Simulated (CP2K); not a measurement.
# CH6BNO2 (SMILES BC(N)(O)O) at AM1

What is the energy change on altering one bond length of CH6BNO2 at AM1? 

Program for the calculation: CP2K 2026.2.

4 further runs of the same task are left out: 1 that didn't finish, 3 set aside as unsound or not needed.

## Step 1: The molecule

CH6BNO2: 11 atoms, total charge 0, spin state singlet. As SMILES, `BC(N)(O)O`. Geometry: a rough force-field guess. This is one conformer, not always the lowest.

Bond lengths: B1–C2 1.540 Å, C2–N3 1.449 Å, C2–O4 1.484 Å, C2–O5 1.417 Å, B1–H6 1.214 Å, B1–H7 1.221 Å, N3–H8 1.069 Å, N3–H9 1.112 Å, O4–H10 0.975 Å, O5–H11 0.971 Å. Some angles: B1–C2–N3 107.9°, B1–C2–O4 109.3°, B1–C2–O5 109.7°, N3–C2–O4 109.8°, N3–C2–O5 109.3°, O4–C2–O5 110.8°, C2–B1–H6 121.2°, C2–B1–H7 119.6°, C2–N3–H8 107.9°, C2–N3–H9 109.4°.

## Step 2: Energy and gradient at AM1

molecule.xyz

```xyz
11

B     -0.749900     1.213300     0.203200
C      0.020500    -0.089100    -0.080600
N      0.108500    -0.832600     1.159800
O      1.383000     0.242500    -0.566000
O     -0.681600    -0.859600    -1.040700
H     -1.792000     1.204100     0.826200
H     -0.749200     2.107200    -0.628600
H      0.695500    -1.707200     0.977000
H      0.741000    -0.272100     1.882500
H      1.208800     0.562500    -1.470900
H     -0.119400    -1.626000    -1.241400
```

molecule.inp

```
&GLOBAL
    PROJECT_NAME molecule
    RUN_TYPE ENERGY_FORCE
    PRINT_LEVEL MEDIUM
&END

&FORCE_EVAL
    METHOD QUICKSTEP
    &DFT
        &QS
            METHOD AM1
            EPS_DEFAULT 1.0E-10
            &SE
                &COULOMB
                    CUTOFF [angstrom] 50
                    RC_RANGE [angstrom] 0
                &END
                &EXCHANGE
                    CUTOFF [angstrom] 50
                    RC_RANGE [angstrom] 0
                &END
            &END
        &END
        &POISSON
            PERIODIC NONE
            POISSON_SOLVER ANALYTIC
        &END
        &SCF
            SCF_GUESS ATOMIC
            EPS_SCF 1.0E-06
            MAX_SCF 100
            ADDED_MOS 8
            &DIAGONALIZATION
                ALGORITHM STANDARD
            &END
            &MIXING
                METHOD DIRECT_P_MIXING
                ALPHA 0.4
            &END
        &END
        # extra output
        &PRINT
            &MOMENTS
                PERIODIC F
                REFERENCE COM
                MAX_MOMENT 1
            &END
            &MO ON
                ENERGIES T
                OCCUPATION_NUMBERS T
                NDIGITS 6
                &EACH
                    QS_SCF 0
                &END
                ADD_LAST NUMERIC
            &END
            &HIRSHFELD OFF
            &END
        &END
    &END
    &SUBSYS
        &CELL
            ABC 11.2 11.8 11.4
            PERIODIC NONE
        &END
        &TOPOLOGY
            COORD_FILE_NAME molecule.xyz
            COORD_FILE_FORMAT XYZ
            &CENTER_COORDINATES
            &END
        &END
    &END
    # extra output
    &PRINT
        &FORCES ON
        &END
    &END
&END
```

Launch:

```
OMP_NUM_THREADS=1 cp2k.psmp molecule.inp > molecule.out
```

The program printed:

```text
CP2K| version string:                                       CP2K version 2026.2
[...]
 GLOBAL| Method name                                                        CP2K
[...]
 GLOBAL| Run type                                                   ENERGY_FORCE
[...]
                             - Atoms:                                         11
[...]
                             - Spherical basis functions:                     26
[...]
 Number of electrons:                                                         30
[...]
     1 P_Mix/Diag. 0.40E+00    0.0     0.76954240       -33.5264650294 -3.35E+01
[...]
    17 DIIS/Diag.  0.12E-06    0.0     0.00000024       -41.4187643611 -5.01E-12
  *** SCF run converged in    17 steps ***
  Core-core repulsion energy [eV]:                           2403.36149993614436
  Core Hamiltonian energy [eV]:                             -1827.49049407549478
  Two-electron integral energy [eV]:                        -3405.86580351123439
  Electronic energy [eV]:                                   -3530.42339583111197
  Total energy [eV]:                                        -1127.06189589496739
  Atomic reference energy [eV]:                              1124.43513029617543
  Heat of formation [kcal/mol]:                               -60.57465853345015
[...]
 SE_DIPOLE| Moment [Debye]         -1.51007961      -0.12720143       0.12215676
 SE_DIPOLE| Derivative [a.u.]       0.00000000       0.00000000       0.00000000
 ENERGY| Total FORCE_EVAL ( QS ) energy [hartree]            -41.418764361130272
 FORCES| Atomic forces [hartree/bohr]
 FORCES|   Atom     x               y               z               |f|
 FORCES|      1 -6.99429868E-02  2.62778848E-02 -4.30914054E-02   8.62520600E-02
 FORCES|      2  4.13402869E-02 -1.37222510E-02  1.85224878E-02   4.73328855E-02
 FORCES|      3  7.71043011E-02 -1.02396881E-02  4.04844039E-02   8.76864380E-02
 FORCES|      4 -4.94086396E-02 -1.37666959E-02 -1.15801409E-02   5.25817007E-02
 FORCES|      5  2.01181432E-02  1.79914544E-02 -3.86972693E-03   2.72654892E-02
 FORCES|      6  2.28696244E-02 -5.32160011E-04  9.58585994E-03   2.48030568E-02
 FORCES|      7  1.86424833E-02 -7.71828842E-03  1.79045100E-02   2.69756490E-02
 FORCES|      8 -2.69759930E-02  3.13698343E-02  8.56698961E-03   4.22512013E-02
 FORCES|      9 -3.91530920E-02 -2.86387536E-02 -4.31144673E-02   6.48999238E-02
 FORCES|     10  9.41721075E-03 -1.29818390E-03  8.14031162E-03   1.25153431E-02
 FORCES|     11 -4.01133824E-03  2.76847622E-04 -1.54882220E-03   4.30886635E-03
 FORCES| Sum     2.35922393E-16 -2.77555756E-16 -1.83186799E-15
 FORCES| Total atomic force                                       1.86773577E-15
[...]
```

Run time: 0.94 s. Hardware: 1 thread of Intel Xeon 6975P-C (Granite Rapids), shared host; peak memory 0.19 GiB.

## Step 3: The distorted shape at the same level

molecule.xyz

```xyz
11

B     -0.955326     1.519374     0.267172
C     -0.184926     0.216974    -0.016628
N     -0.096926    -0.526526     1.223772
O      1.177574     0.548574    -0.502028
O     -0.887026    -0.553526    -0.976728
H     -1.997426     1.510174     0.890172
H     -0.954626     2.413274    -0.564628
H      0.695500    -1.707200     0.977000
H      0.535574     0.033974     1.946472
H      1.003374     0.868574    -1.406928
H     -0.324826    -1.319926    -1.177428
```

job.inp

```
&GLOBAL
    PROJECT job
    RUN_TYPE ENERGY_FORCE
    PRINT_LEVEL MEDIUM
&END GLOBAL

&FORCE_EVAL
    METHOD QS
    &DFT
        CHARGE 0
        MULTIPLICITY 1
        &QS
            METHOD AM1
            EPS_DEFAULT 1.0E-10
            &SE
                &COULOMB
                    CUTOFF [angstrom] 50
                    RC_RANGE [angstrom] 0
                &END COULOMB
                &EXCHANGE
                    CUTOFF [angstrom] 50
                    RC_RANGE [angstrom] 0
                &END EXCHANGE
            &END SE
        &END QS
        # no periodic images
        &POISSON
            PERIODIC NONE
            POISSON_SOLVER ANALYTIC
        &END POISSON
        &SCF
            SCF_GUESS ATOMIC
            EPS_SCF 1.0E-06
            MAX_SCF 100
            ADDED_MOS 8
            &DIAGONALIZATION
                ALGORITHM STANDARD
            &END DIAGONALIZATION
            &MIXING
                METHOD DIRECT_P_MIXING
                ALPHA 0.4
            &END MIXING
        &END SCF
        # extra output
        &PRINT
            &MOMENTS
                PERIODIC F
                REFERENCE COM
                MAX_MOMENT 1
            &END MOMENTS
            &MO ON
                ENERGIES T
                OCCUPATION_NUMBERS T
                NDIGITS 6
                &EACH
                    QS_SCF 0
                &END EACH
                ADD_LAST NUMERIC
            &END MO
            &HIRSHFELD OFF
            &END HIRSHFELD
        &END PRINT
    &END DFT
    &SUBSYS
        &CELL
            ABC [angstrom] 11.2 12.1 11.4
            PERIODIC NONE
        &END CELL
        &TOPOLOGY
            COORD_FILE_NAME molecule.xyz
            COORD_FILE_FORMAT XYZ
            &CENTER_COORDINATES
            &END CENTER_COORDINATES
        &END TOPOLOGY
    &END SUBSYS
    &PRINT
        &FORCES ON
        &END FORCES
    &END PRINT
&END FORCE_EVAL
```

Launch:

```
OMP_NUM_THREADS=1 cp2k.psmp -i job.inp > job.out 2>&1
```

The program printed:

```text
CP2K| version string:                                       CP2K version 2026.2
[...]
 GLOBAL| Method name                                                        CP2K
[...]
 GLOBAL| Run type                                                   ENERGY_FORCE
[...]
                             - Atoms:                                         11
[...]
                             - Spherical basis functions:                     26
[...]
 Number of electrons:                                                         30
[...]
     1 P_Mix/Diag. 0.40E+00    0.0     0.76952465       -33.6482260956 -3.36E+01
[...]
    16 DIIS/Diag.  0.22E-06    0.0     0.00000065       -41.3493076854 -7.04E-12
  *** SCF run converged in    16 steps ***
  Core-core repulsion energy [eV]:                           2384.37435185425329
  Core Hamiltonian energy [eV]:                             -1823.16483776723749
  Two-electron integral energy [eV]:                        -3372.76279543270402
  Electronic energy [eV]:                                   -3509.54623548358950
  Total energy [eV]:                                        -1125.17188362933643
  Atomic reference energy [eV]:                              1124.43513029617543
  Heat of formation [kcal/mol]:                               -16.98993682577994
[...]
 SE_DIPOLE| Moment [Debye]         -1.54298811      -0.08170151       0.14458311
 SE_DIPOLE| Derivative [a.u.]       0.00000000       0.00000000       0.00000000
 ENERGY| Total FORCE_EVAL ( QS ) energy [hartree]            -41.349307685367023
 FORCES| Atomic forces [hartree/bohr]
 FORCES|   Atom     x               y               z               |f|
 FORCES|      1 -6.99900156E-02  2.57238156E-02 -4.26042872E-02   8.58803951E-02
 FORCES|      2  4.89912187E-02 -2.52682920E-02  2.55734553E-02   6.07669953E-02
 FORCES|      3  1.03499648E-01 -6.10390641E-02  2.83835664E-02   1.23464859E-01
 FORCES|      4 -5.01548241E-02 -1.32829882E-02 -1.20106450E-02   5.32559832E-02
 FORCES|      5  2.00287816E-02  1.85066311E-02 -3.98129563E-03   2.75589949E-02
 FORCES|      6  2.28300340E-02 -4.73899132E-04  9.64502850E-03   2.47883362E-02
 FORCES|      7  1.86760629E-02 -7.75631389E-03  1.78711106E-02   2.69876328E-02
 FORCES|      8 -6.38453360E-02  1.01242735E-01  1.80447243E-02   1.21045158E-01
 FORCES|      9 -3.58342544E-02 -3.64546146E-02 -4.82171070E-02   7.02703502E-02
 FORCES|     10  9.59746097E-03 -1.29221624E-03  8.08825968E-03   1.26174888E-02
 FORCES|     11 -3.79877611E-03  9.42065598E-05 -7.92809861E-04   3.88176793E-03
 FORCES| Sum    -7.35522754E-16  2.31759056E-15 -1.36002321E-15
 FORCES| Total atomic force                                       2.78601559E-15
[...]
```

It took 0.88 s on 1 thread of Intel Xeon 6975P-C (Granite Rapids), shared host; peak memory 0.19 GiB.

## Step 4: What came out

At AM1:

```
                                                         quantity           value
                                        first shape: total energy    -41.41876 Eh
                                       first shape: dipole moment          1.52 D
                                         first shape: HOMO energy       -10.97 eV
                                         first shape: LUMO energy         0.40 eV
                                       first shape: HOMO–LUMO gap        11.36 eV
           first shape: heat of formation at this unrelaxed shape  -60.6 kcal/mol
                            first shape: largest force on an atom      4.509 eV/Å
                                    distorted shape: total energy    -41.34931 Eh
                                   distorted shape: dipole moment          1.55 D
                                     distorted shape: HOMO energy       -10.70 eV
                                     distorted shape: LUMO energy         0.38 eV
                                   distorted shape: HOMO–LUMO gap        11.08 eV
       distorted shape: heat of formation at this unrelaxed shape  -17.0 kcal/mol
                        distorted shape: largest force on an atom      6.349 eV/Å
energy change with the N3–H8 bond stretched from 1.069 to 1.443 Å        1.890 eV
```

With the N3–H8 bond stretched from 1.069 to 1.443 Å the energy rises by 1.89 eV (44 kcal/mol). The first shape isn't relaxed at this level, so the change isn't measured from a minimum. The largest force (first shape) is 4.51 eV/Å: the shape isn't a stationary point for this species at this level.
